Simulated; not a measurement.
# Cu: candidate structures, part 2 of 4

Aim: relax 2 candidate structures of Cu by the same steps and rank them by energy.

DFT r2SCAN, scalar-relativistic, plane waves, PAW.

**4. The relaxation (candidate A)**


Contents of input.yaml:

```yaml
crystal:
  lattice:
    - [-1.4215202497, 1.4215202497, 1.4215202497]
    - [1.4215202497, -1.4215202497, 1.4215202497]
    - [1.4215202497, 1.4215202497, -1.4215202497]
  atoms:
    - { symbol: Cu, position: [0.0, 0.0, 0.0] }
basis:
  ecutwfc: 500
kpoints:
  mp_grid: { grid: [28, 28, 28] }
hamiltonian:
  xc: r2scan
scf:
  occupations: { method: gaussian, width: 0.1 }
output:
  forces: true
  stress: true
  eigenvalues: true
relax:
  adjacent_minimum: "off"
  f_tol: 0.01
  max_steps: 80
  cell: { stress_tol: 0.05 }
```

The program printed:

```text
Warning: RAYON_NUM_THREADS=1 ignored (pool sized by the plan → 1); use --threads N
Engine: dft, x86_64-unknown-linux-gnu
Pseudopotentials: kind: paw
Pseudopotential: Cu, paw, valence charge 19, recommended cutoff 500 eV (meta_gga), Cu.paw
Functional definition: r2SCAN
  parameter k0 = 0.174
  parameter k1 = 0.065
  parameter a1 = 4.9479
  exchange = r2scan_x(k0 = k0, k1 = k1, a1 = a1)
  correlation = r2scan_c
Crystal: 1 atoms, lattice volume = 11.490 Å³
Basis set: ecut = 500 eV, 321 PW (Γ), exchange–correlation on 72×72×72 points (64 copies of the dense FFT grid, shifted against one another)
Bands: 14, of which v1, the nominal top of the filled ones, is band 10 counted from 1 (9 counted from 0)
Symmetry: 48 space group operations
Space group: Im-3m (ITA 229), of the structure as read, at distance tolerance 2.3e-5 Å
k-points: 624 of 21952
Non-local potential: Cu, projectors of the file, l = 0: 3, l = 1: 2, l = 2: 3, l = 3: 1
PAW form: soft (Blöchl's): semilocal exchange-correlation on the pseudo side does not see the compensation charge
PAW frozen core: Cu, regenerated for the run's functional (the file was generated under x = pbe(κ = 0.804, μ = 0.2195149727645171), c = pbe(β = 0.06672455060314922))
PAW one-centre angular grid: Cu, 590 points (default); XC on 160 Gauss nodes
Initial density: superposition of atomic densities (neutral atoms: chi_scale 0, normalization atom), corrected by the library's trained network
Initial wavefunctions: pseudopotential atomic-orbital guess
Functional: x = r2scan, c = r2scan; τ floored in thin density (d = 2e-4 eV/Å³)
SCF iter   1: F=—  HF=-6631.220518 eV  |F-HF|=—  |Δ(HF+E_count)|=         —  Δρ=3.96e-2  dr2=9.82e-2  dr2_τ=7.34e-4  ethr=1.77e-3  ⟨swp⟩=5.1  Hψ=43426  notcnv=0
preconditioner: auto → none  [metal: Δε(μ)=0.014 eV  Ē_g=18.509 eV  σ=0.100 eV  W_gap=0.08  n_scr=0 (ndim 8)  ℏωp=36.3 eV  f_vac=0.000  D(μ)=0.45/eV (n_scr^D=0)]
SCF iter   2: F=—  HF=-6631.231212 eV  |F-HF|=—  |Δ(HF+E_count)|=   1.07e-2  Δρ=3.86e-2  dr2=9.20e-2  dr2_τ=1.04e-3  ethr=5.17e-4  ⟨swp⟩=2.3  Hψ=19978  notcnv=0  defer=275
SCF iter   3: F=—  HF=-6631.202372 eV  |F-HF|=—  |Δ(HF+E_count)|=   2.88e-2  Δρ=4.18e-3  dr2=1.14e-3  dr2_τ=8.80e-6  ethr=4.84e-4  ⟨swp⟩=2.2  Hψ=14680  notcnv=0  defer=275
SCF iter   4: F=—  HF=-6631.202290 eV  |F-HF|=—  |Δ(HF+E_count)|=   8.17e-5  Δρ=3.02e-4  dr2=8.59e-6  dr2_τ=4.58e-7  ethr=5.98e-6  ⟨swp⟩=1.5  Hψ=10745  notcnv=0  defer=274
SCF iter   5: F=—  HF=-6631.202296 eV  |F-HF|=—  |Δ(HF+E_count)|=   6.22e-6  Δρ=1.74e-4  dr2=1.47e-6  dr2_τ=5.01e-8  ethr=4.52e-8  ⟨swp⟩=2.1  Hψ=11924  notcnv=0  defer=274
SCF iter   6: F=—  HF=-6631.202299 eV  |F-HF|=—  |Δ(HF+E_count)|=   3.02e-6  Δρ=4.43e-5  dr2=1.50e-7  dr2_τ=2.03e-9  ethr=7.73e-9  ⟨swp⟩=2.0  Hψ=11953  notcnv=0  defer=274
SCF iter   7: F=-6631.202299 eV  HF=-6631.202299 eV  |F-HF|=2.95e-9  |Δ(HF+E_count)|=   1.88e-8  Δρ=6.52e-6  dr2=2.65e-9  dr2_τ=4.12e-11  ethr=5.26e-10  ⟨swp⟩=5.9  Hψ=37160  notcnv=0
SCF 1 converged in 7 iterations: F = -6631.202299 eV  dr2 = 2.65e-9
relax step   1: F+E_penalty+E_count = -6631.20229940 eV  Δ(F+E_penalty+E_count) = +0.000e0 eV  max|allowed force component| = 0.000e0 eV/Å  Δτ_max = 0.0000 Å  P = -0.219 GPa  Ω = 11.490 Å³  (7 SCF iters, dr2 threshold 1.00e-7 eV, accepted)
Crystal: 1 atoms, lattice volume = 11.482 Å³
Initial density: handed on by an earlier stage of this run
Initial wavefunctions: those handed on with the density
iter 1 solved again at ethr=4.23e-8 eV; its pass at ethr=3.10e-3 eV (dr2=8.04e-6 eV) is discarded
SCF iter   1: F=—  HF=-6631.202305 eV  |F-HF|=—  |Δ(HF+E_count)|=         —  Δρ=3.34e-4  dr2=7.84e-6  dr2_τ=5.12e-6  ethr=4.23e-8  ⟨swp⟩=1.2  Hψ=48520  notcnv=0
preconditioner: auto → none  [metal: Δε(μ)=0.019 eV  Ē_g=18.293 eV  σ=0.100 eV  W_gap=0.11  n_scr=0 (ndim 8)  ℏωp=36.3 eV  f_vac=0.000  D(μ)=0.44/eV (n_scr^D=0)]
SCF iter   2: F=—  HF=-6631.202315 eV  |F-HF|=—  |Δ(HF+E_count)|=   9.91e-6  Δρ=4.57e-4  dr2=1.25e-5  dr2_τ=8.66e-8  ethr=4.12e-8  ⟨swp⟩=2.5  Hψ=13857  notcnv=0
SCF iter   3: F=-6631.202312 eV  HF=-6631.202312 eV  |F-HF|=1.12e-7  |Δ(HF+E_count)|=   3.43e-6  Δρ=4.35e-5  dr2=7.42e-8  dr2_τ=4.44e-10  ethr=5.26e-10  ⟨swp⟩=3.7  Hψ=38667  notcnv=0
SCF 2 converged in 3 iterations: F = -6631.202312 eV  dr2 = 7.42e-8
relax step   2: F+E_penalty+E_count = -6631.20231172 eV  Δ(F+E_penalty+E_count) = -1.231e-5 eV  max|allowed force component| = 0.000e0 eV/Å  Δτ_max = 0.0000 Å  P = -0.109 GPa  Ω = 11.482 Å³  energy of the carried Pulay correction = +4.474e-6 eV  (3 SCF iters, dr2 threshold 1.00e-7 eV, accepted)
Crystal: 1 atoms, lattice volume = 11.475 Å³
iter 1 solved again at ethr=3.35e-8 eV; its pass at ethr=3.10e-3 eV (dr2=6.36e-6 eV) is discarded
SCF iter   1: F=—  HF=-6631.202312 eV  |F-HF|=—  |Δ(HF+E_count)|=         —  Δρ=2.87e-4  dr2=6.19e-6  dr2_τ=5.08e-6  ethr=3.35e-8  ⟨swp⟩=1.4  Hψ=48768  notcnv=0
preconditioner: auto → none  [metal: Δε(μ)=0.019 eV  Ē_g=18.301 eV  σ=0.100 eV  W_gap=0.11  n_scr=0 (ndim 8)  ℏωp=36.4 eV  f_vac=0.000  D(μ)=0.44/eV (n_scr^D=0)]
SCF iter   2: F=—  HF=-6631.202321 eV  |F-HF|=—  |Δ(HF+E_count)|=   9.62e-6  Δρ=4.03e-4  dr2=9.50e-6  dr2_τ=6.45e-8  ethr=3.26e-8  ⟨swp⟩=2.1  Hψ=12732  notcnv=0
SCF iter   3: F=—  HF=-6631.202319 eV  |F-HF|=—  |Δ(HF+E_count)|=   2.58e-6  Δρ=4.62e-5  dr2=6.94e-8  dr2_τ=5.39e-10  ethr=3.26e-8  ⟨swp⟩=2.0  Hψ=11697  notcnv=0
SCF iter   4: F=-6631.202319 eV  HF=-6631.202319 eV  |F-HF|=1.26e-8  |Δ(HF+E_count)|=   1.72e-8  Δρ=9.03e-6  dr2=4.99e-9  dr2_τ=1.37e-10  ethr=1.56e-10  ⟨swp⟩=5.1  Hψ=41607  notcnv=0
SCF 3 converged in 4 iterations: F = -6631.202319 eV  dr2 = 4.99e-9
relax step   3: F+E_penalty+E_count = -6631.20231891 eV  Δ(F+E_penalty+E_count) = -7.198e-6 eV  max|allowed force component| = 0.000e0 eV/Å  Δτ_max = 0.0000 Å  P = -0.002 GPa  Ω = 11.475 Å³  energy of the carried Pulay correction = +8.916e-6 eV  (4 SCF iters, dr2 threshold 2.97e-8 eV, accepted)
Initial wavefunctions: pseudopotential atomic-orbital guess (no wavefunctions were taken with the density)
iter 1 solved again at ethr=1.16e-10 eV; its pass at ethr=3.10e-3 eV (dr2=2.20e-8 eV) is discarded
SCF iter   1: F=—  HF=-6631.202310 eV  |F-HF|=—  |Δ(HF+E_count)|=         —  Δρ=9.29e-6  dr2=5.73e-9  dr2_τ=4.25e-10  ethr=1.16e-10  ⟨swp⟩=4.0  Hψ=75505  notcnv=0
preconditioner: auto → none  [metal: Δε(μ)=0.020 eV  Ē_g=18.302 eV  σ=0.100 eV  W_gap=0.11  n_scr=0 (ndim 8)  ℏωp=36.4 eV  f_vac=0.000  D(μ)=0.44/eV (n_scr^D=0)]
SCF iter   2: F=—  HF=-6631.202310 eV  |F-HF|=—  |Δ(HF+E_count)|=   1.11e-8  Δρ=1.33e-5  dr2=6.88e-9  dr2_τ=8.46e-11  ethr=3.02e-11  ⟨swp⟩=2.1  Hψ=12449  notcnv=0
SCF iter   3: F=—  HF=-6631.202310 eV  |F-HF|=—  |Δ(HF+E_count)|=   4.47e-9  Δρ=4.95e-6  dr2=2.20e-9  dr2_τ=2.80e-11  ethr=3.02e-11  ⟨swp⟩=2.0  Hψ=12237  notcnv=0
SCF iter   4: F=—  HF=-6631.202310 eV  |F-HF|=—  |Δ(HF+E_count)|=   1.47e-9  Δρ=4.74e-6  dr2=1.67e-9  dr2_τ=9.83e-12  ethr=1.16e-11  ⟨swp⟩=2.0  Hψ=14135  notcnv=0
SCF iter   5: F=—  HF=-6631.202310 eV  |F-HF|=—  |Δ(HF+E_count)|=  3.39e-10  Δρ=1.14e-6  dr2=9.81e-11  dr2_τ=2.33e-12  ethr=8.81e-12  ⟨swp⟩=1.0  Hψ=8781  notcnv=0
SCF iter   6: F=-6631.202310 eV  HF=-6631.202310 eV  |F-HF|=9.09e-13  |Δ(HF+E_count)|=  2.36e-11  Δρ=2.28e-7  dr2=3.79e-12  dr2_τ=6.68e-14  ethr=1.00e-12  ⟨swp⟩=4.0  Hψ=35475  notcnv=0
SCF 4 converged in 6 iterations: F = -6631.202310 eV  dr2 = 3.79e-12
relax step   4: F+E_penalty+E_count = -6631.20230969 eV  Δ(F+E_penalty+E_count) = +9.224e-6 eV  max|allowed force component| = 0.000e0 eV/Å  Δτ_max = 0.0000 Å  P = -0.002 GPa  Ω = 11.475 Å³  stress off target by 2.29e-3 GPa  SCF on the basis re-selected at this cell (its energy is not comparable with the rows above)  (6 SCF iters)
basis re-selected at this cell: Δ(F+E_penalty+E_count) = +9.224e-6 eV, ΔP = -0.000 GPa vs the last step (what re-selecting the basis moved, of the pressure what is left beyond the Pulay correction that the steps carried, after the strain that the cell walked since its last selection, with what the two solves' SCF thresholds leave and, on support functions, any second-order correction that the steps lacked; it is no measure of the basis error at this ecutwfc). This SCF's stress stands 2.29e-3 GPa from its target on what of the cell is left free (relax.cell.stress_tol is 5.00e-2 GPa) and its largest allowed force component is 0.00e0 eV/Å (relax.f_tol is 1.00e-2 eV/Å): within both
SCF converged after 6 iterations
Free energy (F): -6631.202310 eV
Harris-Foulkes:  -6631.202310 eV  (|F-HF|=9.09e-13)
Internal energy: -6631.200086 eV  (E = F + TS)
E sigma→0 (E₀):  -6631.201198 eV
Entropy (-TS):   -0.002224 eV (-2.224 meV/atom)
Fermi energy:    17.195334 eV
--- Per-component energies (eV) ---
  E_band       = -375.939591
  E_kinetic    = 299.971277
  E_local      = -4007.271532  (includes V_loc(G=0)·N_el)
  E_nonlocal   = 395.585335
  E_hartree    = 1771.505525
  E_xc         = -83.884315
  E_vxc        = -124.794033  (∫ρ·V_xc dr)
  E_paw        = -1678.288693  (= ΣΔE_a)
  E_vpaw       = -491.422449  (= ΣTr[D̂ρ^β])
  E_aug_tail   = 0.000156  (compensation charges beyond the density's cutoff)
  E_vtau       = 8.980770  (kinetic-family band-sum trace: ∫τ·v_τ [+ j·A + Jᵃ·Aᵃ] dr)
  E_ewald      = -3328.516731
  E_core_change = -0.301108  (= ΣΔE_core)
  E_smearing   = -0.002224  (= −TS)
  E_closure    = 0.000000  (closes the sum)
  Σ components = -6631.202310   (vs F -6631.202310, Δ=0.00e0)
--- Forces (eV/Å), atoms counted from 1 ---
  atom   1  Cu    -0.00000000     0.00000000     0.00000000
  max |Σ_I F_I| component: 5.34e-31 eV/Å
--- Stress (GPa, compression-positive) ---
       -0.002288      -0.000000       0.000000
        0.000000      -0.002288      -0.000000
       -0.000000      -0.000000      -0.002288
  P = ⅓ Tr σ = -0.0023 GPa (-0.023 kbar)
--- Band table (eV; the first three rows and the last of 624) ---
  k-point 0: bands = ["-99.3291", "-55.0810", "-55.0810", "-55.0810", "7.2300", "13.9019", "13.9019", "13.9019", "14.9623", "14.9623", "43.5328", "43.5328", "43.5328", "47.2363"]
  k-point 1: bands = ["-99.3289", "-55.0826", "-55.0816", "-55.0810", "7.2825", "13.8918", "13.9015", "13.9222", "14.9522", "14.9631", "42.9021", "43.3927", "43.3984", "46.3480"]
  k-point 2: bands = ["-99.3282", "-55.0873", "-55.0833", "-55.0809", "7.4391", "13.8622", "13.8993", "13.9823", "14.9241", "14.9654", "41.3684", "42.9268", "43.0362", "45.1308"]
  k-point 623: bands = ["-99.2977", "-55.1769", "-55.1769", "-55.1769", "12.2053", "12.2053", "15.5825", "15.5825", "15.5825", "25.9202", "25.9202", "25.9202", "31.3810", "31.3810"]
--- Relaxed structure (3 steps of the walk, 3 accepted, 1 SCFs on fresh bases) ---
  F+E_penalty+E_count = -6631.20230969 eV   max|allowed force component| = 0.000e0 eV/Å   (the final SCF, on the basis selected at the relaxed cell)
  cell:  # Å, volume = 11.4745 Å³
    - [-1.4208825533732123, 1.4208825533732123, 1.4208825533732123]
    - [1.4208825533732123, -1.4208825533732123, 1.4208825533732123]
    - [1.4208825533732123, 1.4208825533732123, -1.4208825533732123]
  atoms:
    - { symbol: Cu, position: [0.0, 0.0, 0.0] }
```

Run time: 22 s. Hardware: 1 thread of an x86-64 CPU, shared host; peak memory 0.51 GiB.

Relaxation path:

| step | energy from step 1 (eV/cell) | largest force component (eV/Å) | pressure (GPa) | volume (Å³) |
| --- | --- | --- | --- | --- |
| 1 | 0.0000 | 0.0000 | -0.22 | 11.49 |
| 2 | 0.0000 | 0.0000 | -0.11 | 11.48 |
| 3 | 0.0000 | 0.0000 | 0.00 | 11.47 |
| 4 | 0.0000 | 0.0000 | 0.00 | 11.47 |

Step 1 is the start. Step 4 repeats the geometry before it on a plane-wave basis chosen anew for that cell, so its energy need not be comparable with the rows above.

Lengths and angles in the start's conventional setting:

|  | before | after | change |
| --- | --- | --- | --- |
| a (Å) | 2.843 | 2.842 | 0.0 % |
| b (Å) | 2.843 | 2.842 | 0.0 % |
| c (Å) | 2.843 | 2.842 | 0.0 % |
| volume (Å³/atom) | 11.49 | 11.47 | -0.1 % |
| shortest distance (Å) | 2.462 | 2.461 | 0.0 % |
| space group (0.01 Å) | Im-3m | Im-3m | same |

Forces and stress were held to the start's 48 operations: a distortion of lower symmetry was not tested.

**5. Candidate B: alpha-mercury type (R-3m, No. 166)**

The structure is trigonal, space group R-3m (No. 166). The conventional cell has a = 2.701 Å, b = 2.701 Å, c = 5.231 Å, α = 90.00°, β = 90.00°, γ = 120.00°. Around Cu (site symmetry -3m) lie 6 Cu at 2.34 Å.

```
Cu
1.0
     1.35027    0.77958    1.74364
    -1.35027    0.77958    1.74364
     0.00000   -1.55915    1.74364
Cu
1
Cartesian
  0.0000 0.0000 0.0000
```

**6. Probe: one point at the start (candidate B)**

Contents of input.yaml:

```yaml
crystal:
  lattice:
    - [1.3502658224, 0.7795763361, 1.7436376031]
    - [-1.3502658224, 0.7795763361, 1.7436376031]
    - [0.0, -1.5591526721, 1.7436376031]
  atoms:
    - { symbol: Cu, position: [0.0, 0.0, 0.0] }
basis:
  ecutwfc: 500
kpoints:
  mp_grid: { grid: [9, 9, 9] }
hamiltonian:
  xc: r2scan
scf:
  occupations: { method: gaussian, width: 0.1 }
  lower_state_search: "off"
output:
  forces: true
  stress: true
  eigenvalues: true
```

The program printed (excerpt; [...] marks lines left out):

```text
[...]
SCF converged after 7 iterations
Free energy (F): -6631.006985 eV
[...]
E sigma→0 (E₀):  -6631.006119 eV
Entropy (-TS):   -0.001733 eV (-1.733 meV/atom)
Fermi energy:    18.046207 eV
[...]
--- Forces (eV/Å), atoms counted from 1 ---
  atom   1  Cu     0.00000000     0.00000000     0.00000000
[...]
--- Stress (GPa, compression-positive) ---
        4.025656      -0.000000       0.000000
        0.000000       4.025656       0.000000
        0.000000       0.000000      39.569149
  P = ⅓ Tr σ = 15.8735 GPa (158.735 kbar)
--- Band table (eV; the first three rows and the last of 85) ---
  k-point 0: bands = ["-98.5115", "-54.2402", "-54.2374", "-54.2374", "7.8620", "14.0088", "14.0088", "15.6914", "15.9466", "15.9466", "40.2518", "42.0565", "42.0565", "45.1917"]
[...]
```

Run time: 1.3 s. Hardware: 1 thread of an x86-64 CPU, shared host; peak memory 0.36 GiB.

From the probe: pressure 15.9 GPa, largest force 0.00 eV/Å, gap on this mesh none (metal). Stress or forces are large, so a loose relaxation on a coarse mesh comes first.

(Part 2 of 4 ends here.)
